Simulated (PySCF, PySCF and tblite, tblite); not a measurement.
**C₆H₆O₃: a path driven as rotation about a bond, and NMR exchange**

Aim: the barrier and rate of rotation about a bond in C₆H₆O₃ (`COc1occc1C=O`), and what it does to NMR lines.

Programs: PySCF 2.14.0 with density-fitted response routines of our own, and tblite 0.8.0. All values are computed, except where a source is named. Atoms count from 0 throughout.

### 1 The molecule as given

15 atoms, charge 0, multiplicity 1; geometry from: force field or distance geometry start.

Bonds of the start (Å): C0–H10 1.10, C0–H11 1.09, C0–H9 1.09, C0–O1 1.43, C2–C6 1.39, C2–O3 1.37, C4–C5 1.38, C4–H12 1.08, C5–C6 1.42, C5–H13 1.07, C6–C7 1.44, C7–H14 1.09, C7–O8 1.23, O1–C2 1.31, O3–C4 1.35.

### 2 GFN2-xTB relaxation, start minimum

What the job is given:

```
{"job": {"xc": "GFN2-xTB", "basis": "xTB", "kind": "relax"}, "charge": 0, "multiplicity": 1}
C      2.523900    -0.133500     0.395300
O      1.277900    -0.829200     0.272700
C      0.214000    -0.093400     0.042400
O      0.378400     1.264800    -0.085400
C     -0.844600     1.794800    -0.313200
C     -1.806900     0.811400    -0.365400
C     -1.123200    -0.413300    -0.133000
C     -1.654700    -1.748100    -0.065500
O     -2.846800    -2.009200    -0.223700
H      2.755400     0.385400    -0.533600
H      2.486000     0.572300     1.232600
H      3.300400    -0.865700     0.595800
H     -0.871700     2.872600    -0.427800
H     -2.856200     0.949100    -0.541700
H     -0.936300    -2.550000     0.128600
```

Started as:

```bash
$ OMP_NUM_THREADS=1 python ens_run.py task.json out
```

The driver reads the study from task.json and runs its stages one after another.

Log:

```text
step      E/eV     max force
  0    -763.82189    2.081
  1    -763.87981    2.206
  2    -763.91247    0.576
  3    -763.91787    0.240
  4    -763.92146    0.180
  5    -763.92577    0.244
  6    -763.92694    0.111
  7    -763.92790    0.110
  8    -763.92863    0.101
  9    -763.92910    0.057
 10    -763.92939    0.052
 11    -763.92968    0.050
 12    -763.93009    0.071
 13    -763.93062    0.074
 14    -763.93113    0.067
 15    -763.93150    0.054
 16    -763.93180    0.053
 17    -763.93213    0.062
 18    -763.93250    0.054
 19    -763.93282    0.036
 20    -763.93307    0.030
 21    -763.93326    0.037
 22    -763.93341    0.032
 23    -763.93351    0.024
 24    -763.93357    0.018
 25    -763.93361    0.018
 26    -763.93365    0.021
 27    -763.93369    0.015
 28    -763.93371    0.011
 29    -763.93373    0.011
 30    -763.93375    0.012
 31    -763.93377    0.014
 32    -763.93380    0.013
 33    -763.93383    0.013
 34    -763.93385    0.016
 35    -763.93387    0.015
 36    -763.93388    0.011
 37    -763.93389    0.008
 38    -763.93390    0.005
 39    -763.93390    0.004
 40    -763.93391    0.002
```

Gain 0.112 eV; displacement 0.05 Å root mean square.

### 3 Relaxed scan, rotation

What the job is given:

```
{"job": {"xc": "GFN2-xTB", "basis": "xTB", "coordinate": [["t", [3, 2, 1, 0], 0.5], ["t", [6, 2, 1, 0], 0.5]], "kind": "drive"}, "charge": 0, "multiplicity": 1}
C      2.518013    -0.162749     0.399776
O      1.262418    -0.811753     0.276330
C      0.215520    -0.031266     0.034530
O      0.365849     1.290723    -0.081643
C     -0.875279     1.811403    -0.325318
C     -1.802229     0.832311    -0.363471
C     -1.107758    -0.399535    -0.128472
C     -1.646430    -1.739069    -0.069703
O     -2.806500    -2.038164    -0.214645
H      2.775454     0.364780    -0.521877
H      2.508484     0.548658     1.229155
H      3.240232    -0.952283     0.592761
H     -0.927486     2.873873    -0.444939
H     -2.854114     0.925899    -0.533089
H     -0.870588    -2.504838     0.128694
```

Log:

```text
point  coordinate     E/eV
  0    -75.300     -763.91546
  1    -60.500     -763.87149
  2    -45.500     -763.81109
  3    -30.400     -763.76423
  4    -15.300     -763.71931
  5     -0.100     -763.69122
  6     14.900     -763.68074
  7     29.900     -763.67505
  8     44.900     -763.66532
  9     60.200     -763.72705
 10     75.100     -763.74639
 11     90.000     -763.75217
```

The highest point is number 8, 5.8 kcal/mol above the first.

### 4 Nudged elastic band, leg 1

Changed since step 3:

```diff
@@ -1,2 +1,2 @@
-{"job": {"xc": "GFN2-xTB", "basis": "xTB", "coordinate": [["t", [3, 2, 1, 0], 0.5], ["t", [6, 2, 1, 0], 0.5]], "kind": "drive"}, "charge": 0, "multiplicity": 1}
+{"job": {"xc": "GFN2-xTB", "basis": "xTB", "kind": "neb"}, "charge": 0, "multiplicity": 1}
 C      2.518013    -0.162749     0.399776
```

Log:

```text
image   E - E0 / eV
  0       0.0000
  1       0.0739
  2       0.1684
  3       0.2477
  4       0.2702
  5       0.2102
  6       0.1785
```

The highest point is number 4, 6.2 kcal/mol above the first.

### 5 Saddle search, leg 1

What the job is given:

```
{"job": {"xc": "GFN2-xTB", "basis": "xTB", "kind": "saddle"}, "charge": 0, "multiplicity": 1}
C      2.211064    -0.645931     0.562536
O      1.661341     0.083682    -0.528834
C      0.387210     0.481792    -0.474677
O      0.160804     1.722116    -0.919465
C     -1.175621     1.949940    -0.830134
C     -1.807679     0.875990    -0.313220
C     -0.799790    -0.118407    -0.084779
C     -1.058737    -1.473161     0.357338
O     -2.122898    -1.879391     0.754017
H      2.758573     0.040538     1.214894
H      1.447676    -1.159292     1.143857
H      2.903878    -1.370098     0.136221
H     -1.522966     2.904150    -1.171038
H     -2.852259     0.746550    -0.119911
H     -0.190595    -2.158477     0.273199
```

Log:

```text
step      E/eV     max force
  0    -763.66375   0.0383
  1    -763.66863   0.1364
  2    -763.66623   0.0349
  3    -763.66885   0.0667
  4    -763.66721   0.0241
  5    -763.66832   0.0232
  6    -763.66985   0.0231
  7    -763.67092   0.0667
  8    -763.67050   0.0100
  9    -763.67108   0.0214
 10    -763.67135   0.0311
 11    -763.67143   0.0017
lowest wavenumbers (cm-1): -106.7 92.0 104.0 161.1 189.0 266.3
```

Point group C1; 1 imaginary mode, 107i cm⁻¹, carried by H11, H9, O1, C0. Steps downhill from it reached both ends.

### 6 Shieldings, start: PBE0/pcSseg-1

What the job is given:

```
{"job": {"kind": "nmr", "xc": "PBE0", "basis": "pcSseg-1", "pop": false}, "charge": 0, "multiplicity": 1}
C      2.518013    -0.162749     0.399776
O      1.262418    -0.811753     0.276330
C      0.215520    -0.031266     0.034530
O      0.365849     1.290723    -0.081643
C     -0.875279     1.811403    -0.325318
C     -1.802229     0.832311    -0.363471
C     -1.107758    -0.399535    -0.128472
C     -1.646430    -1.739069    -0.069703
O     -2.806500    -2.038164    -0.214645
H      2.775454     0.364780    -0.521877
H      2.508484     0.548658     1.229155
H      3.240232    -0.952283     0.592761
H     -0.927486     2.873873    -0.444939
H     -2.854114     0.925899    -0.533089
H     -0.870588    -2.504838     0.128694
```

Log:

```text
coarse grid: 13496 points
cycle   1  E = -457.0395619827  dE =  1.939e+00  |g| = 9.735e-01  |ddm| = 3.779e+00
cycle   2  E = -456.4268623658  dE =  6.127e-01  |g| = 1.961e+00  |ddm| = 3.929e+00
cycle   3  E = -457.2186690935  dE = -7.918e-01  |g| = 2.690e-01  |ddm| = 3.307e+00
cycle   4  E = -457.2303365789  dE = -1.167e-02  |g| = 1.252e-01  |ddm| = 3.253e-01
cycle   5  E = -457.2329534289  dE = -2.617e-03  |g| = 2.390e-02  |ddm| = 9.952e-02
cycle   6  E = -457.2330613042  dE = -1.079e-04  |g| = 9.764e-03  |ddm| = 2.732e-02
cycle   7  E = -457.2330788029  dE = -1.750e-05  |g| = 3.366e-03  |ddm| = 8.947e-03
cycle   8  E = -457.2330807608  dE = -1.958e-06  |g| = 1.222e-03  |ddm| = 3.596e-03
final grid: 133104 points
cycle   9  E = -457.3170752076  dE = -8.752e-06  |g| = 1.747e-02  |ddm| = 3.543e-02
cycle  10  E = -457.3169537221  dE =  1.215e-04  |g| = 3.108e-02  |ddm| = 3.763e-02
cycle  11  E = -457.3171283288  dE = -1.746e-04  |g| = 3.546e-03  |ddm| = 2.795e-02
cycle  12  E = -457.3171307315  dE = -2.403e-06  |g| = 4.871e-04  |ddm| = 3.114e-03
cycle  13  E = -457.3171307733  dE = -4.174e-08  |g| = 1.783e-04  |ddm| = 5.711e-04
cycle  14  E = -457.3171307790  dE = -5.728e-09  |g| = 7.684e-05  |ddm| = 2.508e-04
cycle  15  E = -457.3171307805  dE = -1.488e-09  |g| = 1.681e-05  |ddm| = 9.425e-05
cycle  16  E = -457.3171307805  dE = -5.741e-11  |g| = 7.469e-06  |ddm| = 1.842e-05
converged SCF energy = -457.3171307805

GIAO shielding tensors (ppm)
atom      isotropic    diamagn.    paramagn.     s11        s22        s33       span
  0 C      130.136     244.158    -114.022    102.218    107.661    180.528     78.309
  1 O      232.032     397.913    -165.881    112.891    284.526    298.679    185.788
  2 C       14.464     257.923    -243.459    -45.777     17.559     71.610    117.387
  3 O       59.532     402.286    -342.754    -50.172     10.543    218.226    268.398
  4 C       50.040     251.239    -201.199    -23.102     67.389    105.834    128.937
  5 C       68.842     251.155    -182.312    -25.265     67.675    164.116    189.381
  6 C       77.835     261.223    -183.388     31.674     59.463    142.368    110.694
  7 C        3.415     243.296    -239.881    -87.345     -6.489    104.079    191.423
  8 O     -290.688     395.249    -685.937   -895.122   -375.554    398.611   1293.733
  9 H       27.506      28.899      -1.393     23.996     25.367     33.153      9.157
 10 H       27.506      28.902      -1.396     23.997     25.367     33.154      9.157
 11 H       27.495      27.691      -0.197     23.414     25.840     33.230      9.815
 12 H       24.765      29.972      -5.208     21.601     25.710     26.983      5.381
 13 H       24.567      32.176      -7.609     22.317     25.026     26.358      4.042
 14 H       21.518      28.591      -7.073     17.840     21.942     24.772      6.932
```

It took 93 s on 1 thread of Intel Xeon at 2.50GHz, shared host; peak memory 0.83 GiB.

Key values: HOMO -6.52 eV, LUMO -0.91 eV; dipole 5.33 D.

(Continued in part 2 of 2.)
